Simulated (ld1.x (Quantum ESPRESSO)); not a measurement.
# An ultrasoft potential for Cd, from input to tests, part 2 of 2

Do these settings give a usable potential? It is generated, then checked for transferability, scattering, ghosts and hardness.

ld1.x (Quantum ESPRESSO) 7.5; PBE, scalar-relativistic. Step numbers count through all parts.

### Step 3. Testing the new file in other configurations

File Cd.test.in:

```
 &input
   title='Cd', zed=48., rel=1, dft='PBE', iswitch=2,
   config='[Kr] 4d10 5s1 5p0'
 /
 &test
   file_pseudo='Cd.UPF', nconf=8,
   configts(1)='4d10 5s1 5p0',
   configts(2)='4d10 5s2 5p0',
   configts(3)='4d10 5s0 5p0',
   configts(4)='4d9 5s0 5p0',
   configts(5)='4d9 5s2 5p1',
   configts(6)='4d9 5s2 5p0',
   configts(7)='4d10 5s0 5p2',
   configts(8)='4d10 5s1.5 5p0'
 /
```

Started as:

```bash
ld1.x < Cd.test.in > Cd.test.out
```

Cd.test.out, the pseudopotential blocks, each with the warnings that came before it:

```text
     Warning: convergence not achieved
     ---------------------- Testing the pseudopotential ----------------------

     Cd
     scalar relativistic calculation

     atomic number is 48.00   valence charge is 12.00
     dft =PBE   lsd =0 sic =0 latt =0  beta=0.20 tr2=1.0E-14
     mesh =1239 r(mesh) =  99.86297 xmin = -7.00 dx = 0.01250

     n l     nl             e AE (Ry)        e PS (Ry)    De AE-PS (Ry)
     3 2     4D   1(10.00)       -1.50745       -1.50746        0.00000
     1 0     5S   1( 1.00)       -0.95974       -0.95974        0.00000
     2 1     5P   1( 0.00)       -0.54202       -0.54202        0.00000

     eps = 5.5E-14  iter =201

     Etot =  -11188.632128 Ry,   -5594.316064 Ha, -152229.095197 eV
     Etotps =   -92.057050 Ry,     -46.028525 Ha,   -1252.499974 eV

     Ekin =      82.577779 Ry,      41.288889 Ha,    1123.527919 eV
     Encl =    -171.904087 Ry,     -85.952044 Ha,   -2338.874255 eV
     Ehrt =      79.805285 Ry,      39.902642 Ha,    1085.806216 eV
     Ecxc =     -12.670022 Ry,      -6.335011 Ha,    -172.384430 eV
     Epseu=     -69.866005 Ry,     -34.933002 Ha,    -950.575423 eV

     ---------------------- End of pseudopotential test ----------------------

     ---------------------- Testing the pseudopotential ----------------------

     Cd
     scalar relativistic calculation

     atomic number is 48.00   valence charge is 12.00
     dft =PBE   lsd =0 sic =0 latt =0  beta=0.20 tr2=1.0E-14
     mesh =1239 r(mesh) =  99.86297 xmin = -7.00 dx = 0.01250

     n l     nl             e AE (Ry)        e PS (Ry)    De AE-PS (Ry)
     3 2     4D   1(10.00)       -0.86235       -0.86531        0.00296
     1 0     5S   1( 2.00)       -0.41595       -0.41650        0.00055
     2 1     5P   1( 0.00)       -0.08698       -0.08728        0.00029

     eps = 6.7E-15  iter = 68

     Etot =  -11189.313619 Ry,   -5594.656809 Ha, -152238.367353 eV
     Etotps =   -92.739081 Ry,     -46.369541 Ha,   -1261.779477 eV
     dEtot_ae =      -0.681491 Ry
     dEtot_ps =      -0.682031 Ry,   Delta E=       0.000540 Ry

     Ekin =      81.907350 Ry,      40.953675 Ha,    1114.406270 eV
     Encl =    -179.767016 Ry,     -89.883508 Ha,   -2445.854858 eV
     Ehrt =      87.168223 Ry,      43.584111 Ha,    1185.984087 eV
     Ecxc =     -13.090812 Ry,      -6.545406 Ha,    -178.109574 eV
     Epseu=     -68.956825 Ry,     -34.478413 Ha,    -938.205401 eV

     ---------------------- End of pseudopotential test ----------------------

     ---------------------- Testing the pseudopotential ----------------------

     Cd
     scalar relativistic calculation

     atomic number is 48.00   valence charge is 12.00
     dft =PBE   lsd =0 sic =0 latt =0  beta=0.20 tr2=1.0E-14
     mesh =1239 r(mesh) =  99.86297 xmin = -7.00 dx = 0.01250

     n l     nl             e AE (Ry)        e PS (Ry)    De AE-PS (Ry)
     3 2     4D   1(10.00)       -2.23756       -2.23141       -0.00615  !
     1 0     5S   1( 0.00)       -1.56658       -1.56337       -0.00321
     2 1     5P   1( 0.00)       -1.07267       -1.07033       -0.00234

     eps = 1.9E-15  iter =  7

     Etot =  -11187.373385 Ry,   -5593.686692 Ha, -152211.969123 eV
     Etotps =   -90.799412 Ry,     -45.399706 Ha,   -1235.388938 eV
     dEtot_ae =       1.258743 Ry
     dEtot_ps =       1.257638 Ry,   Delta E=       0.001105 Ry

     Ekin =      83.436657 Ry,      41.718329 Ha,    1135.213551 eV
     Encl =    -162.988935 Ry,     -81.494467 Ha,   -2217.577428 eV
     Ehrt =      72.129562 Ry,      36.064781 Ha,     981.372687 eV
     Ecxc =     -12.216674 Ry,      -6.108337 Ha,    -166.216322 eV
     Epseu=     -71.160022 Ry,     -35.580011 Ha,    -968.181424 eV

     ---------------------- End of pseudopotential test ----------------------

     ---------------------- Testing the pseudopotential ----------------------

     Cd
     scalar relativistic calculation

     atomic number is 48.00   valence charge is 12.00
     dft =PBE   lsd =0 sic =0 latt =0  beta=0.20 tr2=1.0E-14
     mesh =1239 r(mesh) =  99.86297 xmin = -7.00 dx = 0.01250

     n l     nl             e AE (Ry)        e PS (Ry)    De AE-PS (Ry)
     3 2     4D   1( 9.00)       -3.36791       -3.37121        0.00330
     1 0     5S   1( 0.00)       -2.37125       -2.35869       -0.01256  !
     2 1     5P   1( 0.00)       -1.77919       -1.76933       -0.00986  !

     eps = 1.2E-15  iter =  7

     Etot =  -11184.579779 Ry,   -5592.289889 Ha, -152173.960183 eV
     Etotps =   -88.007641 Ry,     -44.003821 Ha,   -1197.404958 eV
     dEtot_ae =       4.052349 Ry
     dEtot_ps =       4.049409 Ry,   Delta E=       0.002940 Ry

     Ekin =      79.995027 Ry,      39.997514 Ha,    1088.387795 eV
     Encl =    -149.438549 Ry,     -74.719274 Ha,   -2033.215037 eV
     Ehrt =      60.976675 Ry,      30.488338 Ha,     829.629930 eV
     Ecxc =     -11.128175 Ry,      -5.564087 Ha,    -151.406527 eV
     Epseu=     -68.412620 Ry,     -34.206310 Ha,    -930.801120 eV

     ---------------------- End of pseudopotential test ----------------------

     ---------------------- Testing the pseudopotential ----------------------

     Cd
     scalar relativistic calculation

     atomic number is 48.00   valence charge is 12.00
     dft =PBE   lsd =0 sic =0 latt =0  beta=0.20 tr2=1.0E-14
     mesh =1239 r(mesh) =  99.86297 xmin = -7.00 dx = 0.01250

     n l     nl             e AE (Ry)        e PS (Ry)    De AE-PS (Ry)
     3 2     4D   1( 9.00)       -1.26867       -1.28698        0.01831  !
     1 0     5S   1( 2.00)       -0.58792       -0.58686       -0.00106
     2 1     5P   1( 1.00)       -0.18563       -0.18532       -0.00031

     eps = 8.1E-15  iter = 59

     Etot =  -11188.384156 Ry,   -5594.192078 Ha, -152225.721371 eV
     Etotps =   -91.799774 Ry,     -45.899887 Ha,   -1248.999550 eV
     dEtot_ae =       0.247972 Ry
     dEtot_ps =       0.257276 Ry,   Delta E=      -0.009305 Ry

     Ekin =      78.762821 Ry,      39.381411 Ha,    1071.622775 eV
     Encl =    -174.850074 Ry,     -87.425037 Ha,   -2378.956448 eV
     Ehrt =      82.590320 Ry,      41.295160 Ha,    1123.698549 eV
     Ecxc =     -12.493918 Ry,      -6.246959 Ha,    -169.988414 eV
     Epseu=     -65.808923 Ry,     -32.904462 Ha,    -895.376013 eV

     ---------------------- End of pseudopotential test ----------------------

     ---------------------- Testing the pseudopotential ----------------------

     Cd
     scalar relativistic calculation

     atomic number is 48.00   valence charge is 12.00
     dft =PBE   lsd =0 sic =0 latt =0  beta=0.20 tr2=1.0E-14
     mesh =1239 r(mesh) =  99.86297 xmin = -7.00 dx = 0.01250

     n l     nl             e AE (Ry)        e PS (Ry)    De AE-PS (Ry)
     3 2     4D   1( 9.00)       -1.80616       -1.82227        0.01611  !
     1 0     5S   1( 2.00)       -1.07221       -1.07000       -0.00221
     2 1     5P   1( 0.00)       -0.61331       -0.61178       -0.00153

     eps = 1.9E-15  iter = 73

     Etot =  -11187.992505 Ry,   -5593.996252 Ha, -152220.392685 eV
     Etotps =   -91.408899 Ry,     -45.704449 Ha,   -1243.681426 eV
     dEtot_ae =       0.639623 Ry
     dEtot_ps =       0.648151 Ry,   Delta E=      -0.008528 Ry

     Ekin =      78.645083 Ry,      39.322542 Ha,    1070.020872 eV
     Encl =    -168.381208 Ry,     -84.190604 Ha,   -2290.943048 eV
     Ehrt =      76.498397 Ry,      38.249199 Ha,    1040.813720 eV
     Ecxc =     -12.161655 Ry,      -6.080828 Ha,    -165.467750 eV
     Epseu=     -66.009516 Ry,     -33.004758 Ha,    -898.105219 eV

     ---------------------- End of pseudopotential test ----------------------

     ---------------------- Testing the pseudopotential ----------------------

     Cd
     scalar relativistic calculation

     atomic number is 48.00   valence charge is 12.00
     dft =PBE   lsd =0 sic =0 latt =0  beta=0.20 tr2=1.0E-14
     mesh =1239 r(mesh) =  99.86297 xmin = -7.00 dx = 0.01250

     n l     nl             e AE (Ry)        e PS (Ry)    De AE-PS (Ry)
     3 2     4D   1(10.00)       -1.12300       -1.12297       -0.00002
     1 0     5S   1( 0.00)       -0.58278       -0.58273       -0.00005
     2 1     5P   1( 2.00)       -0.20444       -0.20467        0.00023

     eps = 5.7E-15  iter = 11

     Etot =  -11188.602876 Ry,   -5594.301438 Ha, -152228.697212 eV
     Etotps =   -92.028154 Ry,     -46.014077 Ha,   -1252.106826 eV
     dEtot_ae =       0.029251 Ry
     dEtot_ps =       0.028896 Ry,   Delta E=       0.000356 Ry

     Ekin =      83.287043 Ry,      41.643522 Ha,    1133.177954 eV
     Encl =    -176.487427 Ry,     -88.243713 Ha,   -2401.233767 eV
     Ehrt =      84.217553 Ry,      42.108776 Ha,    1145.838182 eV
     Ecxc =     -12.833831 Ry,      -6.416915 Ha,    -174.613166 eV
     Epseu=     -70.211493 Ry,     -35.105747 Ha,    -955.276029 eV

     ---------------------- End of pseudopotential test ----------------------

     ---------------------- Testing the pseudopotential ----------------------

     Cd
     scalar relativistic calculation

     atomic number is 48.00   valence charge is 12.00
     dft =PBE   lsd =0 sic =0 latt =0  beta=0.20 tr2=1.0E-14
     mesh =1239 r(mesh) =  99.86297 xmin = -7.00 dx = 0.01250

     n l     nl             e AE (Ry)        e PS (Ry)    De AE-PS (Ry)
     3 2     4D   1(10.00)       -1.17254       -1.17433        0.00179
     1 0     5S   1( 1.50)       -0.67852       -0.67901        0.00048
     2 1     5P   1( 0.00)       -0.30181       -0.30212        0.00031

     eps = 2.1E-15  iter = 76

     Etot =  -11189.040914 Ry,   -5594.520457 Ha, -152234.657016 eV
     Etotps =   -92.466052 Ry,     -46.233026 Ha,   -1258.064729 eV
     dEtot_ae =      -0.408786 Ry
     dEtot_ps =      -0.409002 Ry,   Delta E=       0.000216 Ry

     Ekin =      82.214165 Ry,      41.107083 Ha,    1118.580702 eV
     Encl =    -175.989487 Ry,     -87.994744 Ha,   -2394.458954 eV
     Ehrt =      83.555037 Ry,      41.777518 Ha,    1136.824192 eV
     Ecxc =     -12.887008 Ry,      -6.443504 Ha,    -175.336671 eV
     Epseu=     -69.358760 Ry,     -34.679380 Ha,    -943.673999 eV

     ---------------------- End of pseudopotential test ----------------------
```

Excitation and ionisation energies from 4d10 5s1 5p0, with the error of the potential.

| valence configuration | charge | ΔE all-electron (eV) | error AE − PS (meV) |
| --- | --- | --- | --- |
| 4d10 5s2 5p0 | 0 | -9.272 | +7.3 |
| 4d10 5s0 5p0 | +2 | 17.126 | +15 |
| 4d9 5s0 5p0 | +3 | 55.135 | +40 |
| 4d9 5s2 5p1 | 0 | 3.374 | -127 |
| 4d9 5s2 5p0 | +1 | 8.703 | -116 |
| 4d10 5s0 5p2 | 0 | 0.398 | +4.8 |
| 4d10 5s1.5 5p0 | +0.5 | -5.562 | +2.9 |

### Step 4. Logarithmic derivatives

Taken from the files of the generation run. The phase is arctan(r·u′/u) with u = r·R, unwrapped, with energies in Ry. A pole is an energy at which the radial function vanishes at the test radius. The pseudo phase is shifted by a multiple of π to meet the all-electron one at the reference energy. Levels narrower than the energy grid can be missing from the poles. The last column is the largest difference on the grid between −1 and +1 Ry.

```tsv
channel	radius (bohr)	reference (Ry)	poles AE	poles PS	window around the reference with phases within 0.05 rad (Ry)	largest difference near zero (rad)
s	3.00	-0.96	-0.00	-0.00	below 2.4	0.001
p	3.00	-0.54	1.00	0.98	below 3.5	0.002
d	3.00	-1.51	-1.44, 2.87	-1.44, 2.90	the whole range	0.003
```

Phases (rad) along the scan:

| E (Ry) | d AE | d PS | p AE | p PS |
| --- | --- | --- | --- | --- |
| -4.00 | 1.394 | 1.394 | 1.381 | 1.379 |
| -3.52 | 1.380 | 1.380 | 1.363 | 1.362 |
| -3.04 | 1.362 | 1.362 | 1.341 | 1.339 |
| -2.56 | 1.335 | 1.335 | 1.308 | 1.307 |
| -2.08 | 1.285 | 1.285 | 1.259 | 1.258 |
| -1.60 | 0.692 | 0.692 | 1.171 | 1.169 |
| -1.12 | -1.797 | -1.797 | 0.963 | 0.962 |
| -0.64 | -1.905 | -1.905 | 0.173 | 0.173 |
| -0.16 | -2.053 | -2.053 | -1.069 | -1.070 |
| 0.32 | -2.422 | -2.421 | -1.407 | -1.409 |
| 0.80 | -3.524 | -3.520 | -1.536 | -1.538 |
| 1.28 | -4.283 | -4.281 | -1.613 | -1.615 |
| 1.76 | -4.520 | -4.518 | -1.675 | -1.678 |
| 2.24 | -4.628 | -4.626 | -1.743 | -1.746 |
| 2.72 | -4.695 | -4.692 | -1.840 | -1.841 |
| 3.20 | -4.746 | -4.742 | -2.035 | -2.026 |
| 3.68 | -4.794 | -4.787 | -2.674 | -2.587 |
| 4.16 | -4.848 | -4.836 | -3.946 | -3.834 |
| 4.64 | -4.923 | -4.900 | -4.368 | -4.324 |

### Step 5. Plane-wave convergence, by spherical Bessel functions

This step uses the generator's waves and projectors in a separate script. Basis: spherical Bessel functions vanishing at 20 bohr, q² up to the cutoff; potential fixed at the reference.

All-electron valence levels (Ry): 5s -0.9597, 5p -0.5420, 4d -1.5074. The lowest levels of each channel (Ry) by cutoff; the last column sums, over occupied levels, occupation times the distance from the level at 400 Ry. A positive value at high cutoff is not a bound level.

| cutoff (Ry) | s #1 | p #1 | d #1 | f #1 | Σ f·Δε (mRy) |
| --- | --- | --- | --- | --- | --- |
| 8 | -0.9596 | -0.5421 | -0.3286 | -0.0528 | 11789.7 |
| 15 | -0.9597 | -0.5422 | -0.4928 | -0.0528 | 10147.9 |
| 21 | -0.9598 | -0.5422 | -0.7050 | -0.0528 | 8026.0 |
| 35 | -0.9598 | -0.5422 | -1.1533 | -0.0528 | 3543.0 |
| 45 | -0.9598 | -0.5422 | -1.3601 | -0.0528 | 1474.4 |
| 60 | -0.9598 | -0.5422 | -1.4814 | -0.0528 | 262.2 |
| 80 | -0.9598 | -0.5422 | -1.5053 | -0.0528 | 22.8 |
| 90 | -0.9598 | -0.5422 | -1.5069 | -0.0528 | 6.9 |
| 110 | -0.9598 | -0.5422 | -1.5070 | -0.0528 | 5.7 |
| 140 | -0.9598 | -0.5422 | -1.5074 | -0.0528 | 1.7 |
| 160 | -0.9598 | -0.5422 | -1.5075 | -0.0528 | 0.8 |
| 200 | -0.9598 | -0.5422 | -1.5075 | -0.0528 | 0.5 |
| 400 | -0.9598 | -0.5422 | -1.5076 | -0.0528 | 0.0 |

The sum stays within 10 mRy from 90 Ry and within 1 mRy from 160 Ry. The sum leaves out empty levels, which can need more. Ghost test: no level below the all-electron spectrum of its channel (s, p, d, f tested).

### Step 6. Results

The summary covers parts 1 to 2.

| quantity | value |
| --- | --- |
| cutoffs for 10 and 1 mRy, occupied levels | 90 Ry and 160 Ry |
| bound ghosts | none found |
| largest test error (AE − PS) | -127 meV, for 4d9 5s2 5p1 |
| largest phase difference near zero energy, channels read | 0.003 rad |
| lowest eigenvalue of the overlap (Bessel basis) | 0.344 (s) |

What this shows: By total energies transferability is poor: the largest error is 127 meV on 3.4 eV, for 4d9 5s2 5p1. By its cutoff, 90 Ry for the looser tolerance, it is hard. The slowest occupied level is 4d: taken alone it needs 90 Ry to come within 1 mRy, against 8 Ry for 5s. No bound ghost shows below the valence levels. Near zero energy the phases of the channels with partial waves agree within 0.003 rad. All of this concerns the isolated atom, not yet a solid.

Time and hardware: the calculation behind this needed 2.9 s of wall time on one thread of Arm Neoverse V1. The machine was shared with other jobs, which can slow a run.
